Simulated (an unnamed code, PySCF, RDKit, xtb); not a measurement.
# Which structure has the formula AlBCCl+?

Only the formula AlBCCl+ is given (charge +1). Aim: find the structure of lowest free energy at 400 K, then its properties.

Plan: many cheap relaxations first (GFN2-xTB), then density-functional screening, relaxation at r2SCAN-D4/def2-SVP, vibrations and a final energy. The numbers are computed, not measured.

7 further runs of the same task are left out: 1 that didn't finish, 6 set aside as unsound or not needed.

## Step 1: Candidates

A program enumerates the bonding patterns with one Lewis structure each (two rings at most, one unusual centre or charged pair), with their diastereomers. O–O, O–halogen and N–halogen bonds and N–N–N chains are not drawn. That gives 15 candidates.

c164 [Al]/[B]=[C+]/Cl (triplet); c181 Cl[B-]1=[C+][Al+]1; c292 [B+]=[C]([Al])Cl; c300 [B+]=[C]([Al])Cl (triplet); c321 [Cl][Al]1[B]=[C+]1; c480 Cl[c]1[b][Al+]1; c505 [Al]/[C+]=B\Cl (triplet); c506 [Al]/[B]=[C+]\Cl; c616 [C+]#[B-][Al+][Cl]; c681 [Al]/[C+]=B\Cl; c744 [Al]/[B]=[C+]\Cl (triplet); c759 B#[C][Al+][Cl]; c791 [Al]/[C+]=B/Cl; c883 [Al]/[B]=[C+]/Cl; c963 [Al]/[C+]=B/Cl (triplet).

Candidates are built by distance geometry, with a force field where one applies, in up to four conformers (letters a to d). 10 starts with atoms placed at random are added, to find patterns that the rules miss.

## Step 2: Search with GFN2-xTB

All 25 starts are relaxed the same way. One of them, c506a (enumerated, embedded by distance geometry and UFF), in full:

start.xyz

```xyz
4
c506a
C      0.063735    -0.279530     0.134166
Al     0.454436     0.389824     2.649763
B      0.139420     0.091380     1.262173
Cl     0.459467    -1.124927    -1.301463
```

Launch:

```console
xtb start.xyz --gfn 2 --opt --chrg 1
```

Output, shortened:

```text
* xtb version 6.7.1
[...]
          :  # basis functions                  28          :
[...]
          :  # electrons                        16          :
[...]
          :  Hamiltonian                  GFN2-xTB          :
[...]
          :  net charge                          1          :
          :  unpaired electrons                  0          :
[...]
   *** convergence criteria satisfied after 25 iterations ***
[...]
   *** GEOMETRY OPTIMIZATION CONVERGED AFTER 16 ITERATIONS ***
[...]
   *** convergence criteria satisfied after 3 iterations ***
[...]
         ::                     SUMMARY                     ::
         :::::::::::::::::::::::::::::::::::::::::::::::::::::
         :: total energy              -8.351644661833 Eh    ::
         :: gradient norm              0.001243106171 Eh/a0 ::
         :: HOMO-LUMO gap              0.152657056010 eV    ::
         ::.................................................::
         :: SCC energy                -8.433935798544 Eh    ::
         :: -> isotropic ES            0.131007431413 Eh    ::
         :: -> anisotropic ES         -0.012200488380 Eh    ::
         :: -> anisotropic XC         -0.012180554493 Eh    ::
         :: -> dispersion             -0.002739120261 Eh    ::
         :: repulsion energy           0.082291136711 Eh    ::
         :: add. restraining           0.000000000000 Eh    ::
         :: total charge               1.000000000000 e     ::
         :::::::::::::::::::::::::::::::::::::::::::::::::::::
[...]
         8        1.9012           -0.5587828             -15.2053 (HOMO)
         9        0.0997           -0.5531728             -15.0526 (LUMO)
[...]
     #   Z          covCN         q      C6AA      α(0)
     1   6          1.801     0.043    30.105     8.867
     2  13          0.911     0.655   334.208    47.649
     3   5          1.822     0.099    41.138    13.511
     4  17          0.897     0.203    93.299    14.777
[...]
     #   Z sym  total        # sym  WBO       # sym  WBO       # sym  WBO
 ---------------------------------------------------------------------------
     1   6      3.748 --     3      2.048     4      1.334     2      0.367
     2  13      1.674 --     3      1.089     1      0.367     4      0.218
     3   5      3.315 --     1      2.048     2      1.089     4      0.178
     4  17      1.730 --     1      1.334     2      0.218     3      0.178
 ---------------------------------------------------------------------------
[...]
molecular dipole:
                 x           y           z       tot (Debye)
 q only:        0.569       0.397       3.424
   full:        0.792       0.484       3.023       8.037
molecular quadrupole (traceless):
[...]
          | TOTAL ENERGY               -8.351644661833 Eh   |
          | GRADIENT NORM               0.001243106171 Eh/α |
          | HOMO-LUMO GAP               0.152657056010 eV   |
           -------------------------------------------------
[...]
```

## Step 3: Distinct minima at GFN2-xTB

25 of the 25 relaxations converged; 12 ended on a minimum already found. 13 distinct structures remain:

| label | start | SMILES after | spin | energy (kcal/mol) | note |
| --- | --- | --- | --- | --- | --- |
| c759a | drawn | B#[C][Al+][Cl] | singlet | 0.0 |  |
| c130 | random and drawn | [Al][C][B][Cl] ‡ | singlet | 25.7 |  |
| c963a | drawn | [Al]/[C+]=B/Cl | triplet | 30.6 |  |
| c883a | drawn | [Al]/[B]=[C+]/Cl | singlet | 50.2 |  |
| c480a | drawn | [Cl][C]1[B][Al]1 ‡ | singlet | 50.8 |  |
| c401 | random | [B]1[C][Al][Cl]1 ‡ | singlet | 52.3 |  |
| c478 | random | [C]1[B]2[Cl][Al]12 ‡ | singlet | 52.5 |  |
| c164a | drawn | [Al]/[B]=[C+]/Cl | triplet | 54.2 |  |
| c292a | drawn | [B][C]1[Al][Cl]1 ‡ | singlet | 55.1 | bonds changed |
| c747 | random | [B]1[C][Cl][Al]1 ‡ | singlet | 58.4 |  |
| c300a | drawn | [B][C]1[Al][Cl]1 ‡ | triplet | 70.7 | bonds changed |
| c648 | random | [Al]1[B]2[Cl][C]12 ‡ | singlet | 85.7 |  |
| c472 | random | [B]1[Al][C][Cl]1 ‡ | singlet | 111.1 |  |

‡ marks the bonded skeleton alone, with all bonds drawn single: no Lewis structure was assigned that passes a check against the bond lengths.

GFN2-xTB has no spin polarisation, so it can't rank spin states and is rough for open shells.

## Step 4: Single points on the low minima

A choice of the minima (the low ones first, few conformers of a pattern, up to a cap) and the lowest that fell apart get a single point at r2SCAN-D4/def2-SVP on the tight-binding geometry, and one at HF/STO-3G for comparison. The lowest singlets are also tried as triplets at the same geometry (label ending in t). The first, c759a:

input.yaml

```yaml
crystal:
  periodic: [false, false, false]
  atoms:
    - {symbol: C, position_ang: [-1.633504, -0.350238, -1.975539]}
    - {symbol: Al, position_ang: [-2.901834, 0.602494, -0.961811]}
    - {symbol: B, position_ang: [-0.743264, -1.017304, -2.687792]}
    - {symbol: Cl, position_ang: [-4.235350, 1.603293, 0.105178]}
basis:
  gaussian: {orbitals: def2-SVP}
total_charge: 1
hamiltonian: {xc: {name: r2SCAN}, dispersion: d4}
scf: {lower_state_search: off}
```

Launch:

```console
dft run input.yaml --threads 1 --pin off --max-ram 2610MiB --events-out events.jsonl --progress --plain --runs-dir runs
```

Output, shortened:

```text
Warning: RAYON_NUM_THREADS=1 ignored (pool sized by the plan → 1); use --threads N
Functional definition: r2SCAN
  name "r2SCAN"
[...]
700 factors; their error is unknown
[...]
mean field -20809.78164740 eV, -764.7453701653 hartree, gradient 4.0e-6 eV, S^2 0.000000; 0 other end points of the search recorded, 0 dependent functions left out
reference -20809.78165755 eV, -764.7453705384 hartree; 20, 20 occupied and 44, 44 virtual orbitals, 700 factors
Total energy: -20809.80386214 eV, -764.7461865419 hartree
Checks for a lower state left out: stability, starts, cluster_reference, orbital_swaps, neighbouring_geometries, increment
```

It took 2.8 s on 1 thread of Arm Neoverse V2, shared host.

Relative energies in kcal/mol, each column from its lowest structure that stays in one piece:

| label | SMILES | spin | GFN2-xTB | HF/STO-3G | r2SCAN-D4/def2-SVP |
| --- | --- | --- | --- | --- | --- |
| c963a | [Al]/[C+]=B/Cl | triplet | 30.6 | 0.0 | 0.0 |
| c130 | [Al][C][B][Cl] ‡ | singlet | 25.7 | 48.9 | 22.1 |
| c759at | B#[C][Al+][Cl] | triplet | – | – | 30.1 |
| c883at | [Al]/[B]=[C+]/Cl | triplet | – | – | 42.6 |
| c759a | B#[C][Al+][Cl] | singlet | 0.0 | 75.6 | 61.1 |
| c883a | [Al]/[B]=[C+]/Cl | singlet | 50.2 | 108.2 | 65.1 |

‡ marks the bonded skeleton alone, with all bonds drawn single: no Lewis structure was assigned that passes a check against the bond lengths.

## Step 5: Refinement at r2SCAN-D4/def2-SVP

3 candidates are relaxed at r2SCAN-D4/def2-SVP (chosen among the lowest in one piece, with other spins of them). The first, c963a:

input.yaml

```yaml
basis:
  gaussian: {orbitals: def2-SVP}
crystal:
  periodic: [false, false, false]
  atoms:
    - {symbol: C, position_ang: [0.275168, 0.250688, 1.137508]}
    - {symbol: Al, position_ang: [0.835930, 1.232448, 2.671517]}
    - {symbol: B, position_ang: [0.183853, -0.724483, 0.130235]}
    - {symbol: Cl, position_ang: [-0.100387, -1.685241, -1.108453]}
total_charge: 1
magnetization: {spin_polarized: true, initial_magnetization: 2}
hamiltonian: {xc: {name: r2SCAN}, dispersion: d4}
relax: {f_tol: 0.003}
```

Launch:

```console
dft run input.yaml --threads 1 --pin off --max-ram 2610MiB --events-out events.jsonl --progress --plain --runs-dir runs
```

Output, shortened:

```text
Warning: RAYON_NUM_THREADS=1 ignored (pool sized by the plan → 1); use --threads N
[...]
[... 2 set-up lines as earlier in the session ...]
[...]
700 factors; their error is unknown
[...]
mean field -20812.42868986 eV, -764.8426471816 hartree, gradient 7.9e-8 eV, S^2 2.009787; 6 other end points of the search recorded, 0 dependent functions left out
[...]
reference -20812.42870242 eV, -764.8426476429 hartree; 21, 19 occupied and 43, 45 virtual orbitals, 700 factors
relax step   1: F+E_penalty+E_count = -20812.45381268 eV  Δ(F+E_penalty+E_count) = +0.000e0 eV  max|allowed force component| = 1.808e0 eV/Å  Δτ_max = 0.0000 Å  (222 SCF iters, accepted)
[...]
relax step   6: F+E_penalty+E_count = -20812.59358936 eV  Δ(F+E_penalty+E_count) = -4.543e-3 eV  max|allowed force component| = 7.618e-3 eV/Å  Δτ_max = 0.0229 Å  (185 SCF iters, accepted)
[...]
relax step   7: F+E_penalty+E_count = -20812.59361349 eV  Δ(F+E_penalty+E_count) = -2.413e-5 eV  max|allowed force component| = 4.177e-4 eV/Å  Δτ_max = 0.0023 Å  (156 SCF iters, accepted)
700 factors; their error is unknown
[...]
mean field -20812.56855318 eV, -764.8477870638 hartree, gradient 8.4e-10 eV, S^2 2.008853; 7 other end points of the search recorded, 0 dependent functions left out
[...]
reference -20812.56856589 eV, -764.8477875307 hartree; 21, 19 occupied and 43, 45 virtual orbitals, 700 factors
Total energy: -20812.59362619 eV, -764.8487084798 hartree
Atom 0 at     0.419049     0.167046     1.215853 Å, force    -0.000088     0.000418    -0.000002 eV/Å
Atom 1 at     0.755341     1.283203     2.635696 Å, force    -0.000021    -0.000255     0.000048 eV/Å
Atom 2 at     0.161281    -0.687080     0.128186 Å, force     0.000236     0.000013    -0.000100 eV/Å
Atom 3 at    -0.141108    -1.689757    -1.148928 Å, force    -0.000126    -0.000175     0.000054 eV/Å
Dipole moment:     0.278307     0.923437     1.175206 e Å
```

Run time: 4.2 min. Hardware: 1 thread of Arm Neoverse V2, shared host.

Energy change by step (eV): 0.0000, -0.0835, -0.1191, -0.1335, -0.1352, -0.1398, -0.1398.

After the run. Bond lengths: C1–Al2 1.837 Å, C1–B3 1.407 Å, B3–Cl4 1.652 Å. Angles: Al2–C1–B3 180.0°, C1–B3–Cl4 180.0°.

## Step 6: Ranking at r2SCAN-D4/def2-SVP

| label | spin | r2SCAN-D4/def2-SVP (kcal/mol) | r2SCAN-D4/def2-SVP, relaxed (kcal/mol) | time | note |
| --- | --- | --- | --- | --- | --- |
| c963a | triplet | 0.0 | 0.0 | 4.2 min |  |
| c130 | singlet | 22.1 | 19.1 | 20 s | rearranged to Cl[B-]1=[C+][Al+]1 |
| c759at | triplet | 30.1 | 27.8 | 2.7 min |  |

c963a: Bond lengths: C1–Al2 1.837 Å, C1–B3 1.407 Å, B3–Cl4 1.652 Å. Angles: Al2–C1–B3 180.0°, C1–B3–Cl4 180.0°.

c130: Bond lengths: C1–Al2 1.792 Å, C1–B3 1.443 Å, B3–Cl4 1.662 Å. Angles: Al2–C1–B3 99.5°, C1–B3–Cl4 165.8°.

c759at: Bond lengths: C1–Al2 1.827 Å, C1–B3 1.404 Å, Al2–Cl4 2.020 Å. Angles: C1–Al2–Cl4 180.0°, Al2–C1–B3 180.0°.

## Step 7: Are they minima? Harmonic frequencies

The lowest few in one piece go on as finalists. Harmonic vibrations at r2SCAN-D4/def2-SVP test each finalist and give the zero-point energy and the thermal terms. The first, c963a:

input.yaml

```yaml
crystal:
  periodic: [false, false, false]
  atoms:
    - symbol: C
      position_ang: [0.000000, 0.000000, -0.657017]
    - symbol: Al
      position_ang: [0.000000, 0.000000, -2.494095]
    - symbol: B
      position_ang: [0.000000, 0.000000, 0.749750]
    - symbol: Cl
      position_ang: [0.000000, 0.000000, 2.401362]
basis:
  gaussian: {orbitals: def2-SVP}
total_charge: 1
magnetization: {spin_polarized: true, initial_magnetization: 2}
hamiltonian: {xc: r2scan, dispersion: d4}
scf: {lower_state_search: "off"}
phonons: {}
```

Launch:

```console
dft run input.yaml --threads 1 --pin off --max-ram 2610MiB --events-out events.jsonl --progress --plain --runs-dir runs
```

Output, shortened:

```text
Warning: RAYON_NUM_THREADS=1 ignored (pool sized by the plan → 1); use --threads N
[... 2 set-up lines as earlier in the session ...]
[...]
700 factors; their error is unknown
[...]
mean field -20812.56853710 eV, -764.8477864728 hartree, gradient 9.8e-6 eV, S^2 2.008854; 0 other end points of the search recorded, 0 dependent functions left out
[...]
reference -20812.56854981 eV, -764.8477869397 hartree; 21, 19 occupied and 43, 45 virtual orbitals, 700 factors
[...]
700 factors; their error is unknown
mean field -20812.56853255 eV, -764.8477863056 hartree, gradient 2.6e-6 eV, S^2 2.008854; 0 other end points of the search recorded, 0 dependent functions left out
[...]
reference -20812.56854526 eV, -764.8477867725 hartree; 21, 19 occupied and 43, 45 virtual orbitals, 700 factors
[...]
700 factors; their error is unknown
[...]
700 factors; their error is unknown
[...]
mean field -20812.56842179 eV, -764.8477822353 hartree, gradient 2.2e-6 eV, S^2 2.008849; 0 other end points of the search recorded, 0 dependent functions left out
[...]
reference -20812.56843449 eV, -764.8477827021 hartree; 21, 19 occupied and 43, 45 virtual orbitals, 700 factors
Total energy: -20812.59361010 eV, -764.8487078887 hartree
Atom 0 at     0.000000     0.000000    -0.657017 Å, force     0.000000    -0.000000    -0.000274 eV/Å
Atom 1 at     0.000000     0.000000    -2.494095 Å, force    -0.000000     0.000000     0.000087 eV/Å
Atom 2 at     0.000000     0.000000     0.749750 Å, force    -0.000000     0.000000     0.000104 eV/Å
Atom 3 at     0.000000     0.000000     2.401362 Å, force     0.000000    -0.000000     0.000083 eV/Å
Dipole moment:     0.000000     0.000000    -1.520304 e Å
Vibrations: 105.09 121.70 348.40 420.73 436.89 965.13 1693.17 cm⁻¹, zero-point energy 0.253616 eV
Checks for a lower state left out: stability, starts, cluster_reference, orbital_swaps, neighbouring_geometries, increment
```

Wall time 51 s (1 thread of Arm Neoverse V2, shared host).

## Step 8: Zero-point energy and free-energy terms

At 400 K and 1 atm, ideal gas, rigid rotor and harmonic oscillator:

| label | SMILES | spin | point group | lowest mode (cm⁻¹) | zero-point (kcal/mol) | G − E (kcal/mol) |
| --- | --- | --- | --- | --- | --- | --- |
| c963a | [Al]/[C+]=B/Cl | triplet | C∞v | 105 | 5.8 | -18.7 |
| c130 | Cl[B-]1=[C+][Al+]1 | singlet | Cs | 115 | 5.5 | -19.7 |
| c759at | B#[C][Al+][Cl] | triplet | C∞v | 102 | 5.1 | -19.7 |

## Step 9: Last filter: a higher level

Each finalist gets a single point at CCSD(T)/def2-TZVPP.

c963a, CCSD(T)/def2-TZVPP:

input.yaml

```yaml
crystal:
  periodic: [false, false, false]
  atoms:
    - {symbol: C, position_ang: [0.000000, 0.000000, -0.657017]}
    - {symbol: Al, position_ang: [0.000000, 0.000000, -2.494095]}
    - {symbol: B, position_ang: [0.000000, 0.000000, 0.749750]}
    - {symbol: Cl, position_ang: [0.000000, 0.000000, 2.401362]}
basis:
  gaussian:
    orbitals: def2-TZVPP
total_charge: 1
magnetization:
  spin_polarized: true
  initial_magnetization: 2
correlation:
  method: ccsd_t
  frozen_orbitals: {Al: 5, C: 1, Cl: 5, B: 1}
scf:
  omitted_lower_state_checks: [cluster_reference]
```

Launch:

```console
dft run input.yaml --threads 1 --pin off --max-ram 2610MiB --events-out events.jsonl --progress --plain --runs-dir runs
```

Output, shortened:

```text
Warning: RAYON_NUM_THREADS=1 ignored (pool sized by the plan → 1); use --threads N
Functional definition: HF
  name "HF"
[...]
904 factors; integrals over basis functions are off by at most 1.2e-3 eV
[...]
mean field -20781.13561122 eV, -763.6926477525 hartree, gradient 2.0e-6 eV, S^2 2.020539; 10 other end points of the search recorded, 0 dependent functions left out
12 core orbitals not correlated: weight in the atoms' cores, before any rotation towards them, 1.000 or more for the frozen orbitals, at most 0.000 for the correlated occupied ones
reference -20781.13561122 eV, -763.6926477525 hartree; 9, 7 occupied and 125, 127 virtual orbitals, 904 factors
second order -11.27076461 eV of doubles, -0.00000000 eV of singles
cycle   1  -11.74558899 eV  change   -4.7e-1 eV  update   8.8e-2
[...]
cycle  12  -12.13637648 eV  change   -7.4e-6 eV  update   1.1e-5
perturbative correction -0.64911060 eV, -0.0238543747 hartree
Total energy: -20793.92109830 eV, -764.1625057365 hartree
Checks for a lower state left out: cluster_reference
```

It took 26 s on 1 thread of Arm Neoverse V2, shared host; peak memory 1 GiB.

## Step 10: c130 at CCSD(T)/def2-TZVPP

input.yaml

```yaml
crystal:
  periodic: [false, false, false]
  atoms:
    - symbol: C
      position_ang: [-0.419186, 0.962448, -0.874824]
    - symbol: Al
      position_ang: [0.193538, -0.471693, -1.756572]
    - symbol: B
      position_ang: [-0.350202, 0.458434, 0.475394]
    - symbol: Cl
      position_ang: [-0.417731, 0.250251, 2.123392]
basis:
  gaussian:
    orbitals: def2-TZVPP
total_charge: 1
correlation:
  method: ccsd_t
  frozen_orbitals: {Al: 5, C: 1, Cl: 5, B: 1}
```

Launch:

```console
dft run input.yaml --threads 1 --pin off --max-ram 2610MiB --events-out events.jsonl --progress --plain --runs-dir runs
```

Output, shortened:

```text
Warning: RAYON_NUM_THREADS=1 ignored (pool sized by the plan → 1); use --threads N
[... 2 set-up lines as earlier in the session ...]
[...]
900 factors; integrals over basis functions are off by at most 1.1e-3 eV
[...]
mean field -20779.10549055 eV, -763.6180421943 hartree, gradient 3.7e-6 eV, S^2 0.000000; 8 other end points of the search recorded, 0 dependent functions left out; unrestricted orbitals would lower it
[...]
determinant -20779.10549055 eV, -763.6180421943 hartree, with singles and doubles -20792.83983074 eV, -764.1227698868 hartree
determinant -20777.16976072 eV, -763.5469054349 hartree, with singles and doubles -20790.18753085 eV, -764.0252996635 hartree
unrestricted determinant -20780.34208300 eV, -763.6634861286 hartree, S^2 1.0233
12 core orbitals not correlated: weight in the atoms' cores, before any rotation towards them, 1.000 or more for the frozen orbitals, at most 0.000 for the correlated occupied ones
reference -20779.10549055 eV, -763.6180421943 hartree; 8, 8 occupied and 126, 126 virtual orbitals, 900 factors
second order -12.90767860 eV of doubles, -0.00000000 eV of singles
cycle   1  -13.57080865 eV  change   -5.5e-1 eV  update   2.8e-2
[...]
cycle  12  -13.61610692 eV  change    4.6e-6 eV  update   1.0e-5
perturbative correction -0.90951273 eV, -0.0334239763 hartree
Total energy: -20793.63111021 eV, -764.1518488707 hartree
```

Wall time 48 s (1 thread of Arm Neoverse V2, shared host); peak memory 0.8 GiB.

For c130 the log finds that unrestricted Hartree-Fock orbitals lie lower, a sign to watch the closed-shell reference there.

## Step 11: Putting it together

Energies in kcal/mol from c963a; G adds the thermal terms to the CCSD(T)/def2-TZVPP energy.

| label | SMILES | spin | r2SCAN-D4/def2-SVP, relaxed | HF/def2-TZVPP | MP2/def2-TZVPP | CCSD(T)/def2-TZVPP | G | share at equilibrium | T1 |
| --- | --- | --- | --- | --- | --- | --- | --- | --- | --- |
| c963a | [Al]/[C+]=B/Cl | triplet | 0.0 | 0.0 | 0.0 | 0.0 | 0.0 | 99.9 % | 0.020 |
| c130 | Cl[B-]1=[C+][Al+]1 | singlet | 19.1 | 46.8 | 9.1 | 6.7 | 5.6 | 0.1 % | 0.033 |
| c759at | B#[C][Al+][Cl] | triplet | 27.8 | 19.0 | 26.3 | 25.3 | 24.3 | < 0.1 % | 0.019 |

Bond lengths: C1–Al2 1.837 Å, C1–B3 1.407 Å, B3–Cl4 1.652 Å. Angles: Al2–C1–B3 180.0°, C1–B3–Cl4 180.0°.

```xyz
4

C     0.0000    0.0000   -0.6570
Al    0.0000    0.0000   -2.4941
B     0.0000    0.0000    0.7498
Cl    0.0000    0.0000    2.4014
```

## Step 12: Density, orbitals and dipole (PBE0/def2-TZVPD)

input.yaml

```yaml
crystal:
  periodic: [false, false, false]
  atoms:
    - {symbol: C, position_ang: [0.000000, 0.000000, -0.657017]}
    - {symbol: Al, position_ang: [0.000000, 0.000000, -2.494095]}
    - {symbol: B, position_ang: [0.000000, 0.000000, 0.749750]}
    - {symbol: Cl, position_ang: [0.000000, 0.000000, 2.401362]}
basis:
  gaussian:
    orbitals: def2-TZVPD
hamiltonian:
  xc: {name: PBE0}
output: {forces: true, orbitals: {seedname: orbitals}}
magnetization:
  spin_polarized: true
  initial_magnetization: 2
total_charge: 1
```

Launch:

```console
dft run input.yaml --threads 1 --pin off --max-ram 2610MiB --events-out events.jsonl --progress --plain --runs-dir runs
```

Output, shortened:

```text
Warning: RAYON_NUM_THREADS=1 ignored (pool sized by the plan → 1); use --threads N
Functional definition: PBE0
  name "PBE0"
[...]
941 factors; their error is unknown
[...]
mean field -20813.98413764 eV, -764.8998088331 hartree, gradient 2.9e-5 eV, S^2 2.007386; 1 other end points of the search recorded, 0 dependent functions left out
[...]
reference -20813.98417570 eV, -764.8998102316 hartree; 21, 19 occupied and 142, 144 virtual orbitals, 941 factors
Total energy: -20813.98417570 eV, -764.8998102316 hartree
Atom 0 at     0.000000     0.000000    -0.657017 Å, force    -0.000000    -0.000000     0.348668 eV/Å
Atom 1 at     0.000000     0.000000    -2.494095 Å, force     0.000000     0.000000     0.275840 eV/Å
Atom 2 at     0.000000     0.000000     0.749750 Å, force     0.000000    -0.000000    -0.242242 eV/Å
Atom 3 at     0.000000     0.000000     2.401362 Å, force    -0.000000     0.000000    -0.382265 eV/Å
Dipole moment:     0.000000     0.000000    -1.521911 e Å
```

Wall time 10 s (1 thread of Arm Neoverse V2, shared host).

(Part 1 of 2 ends here.)
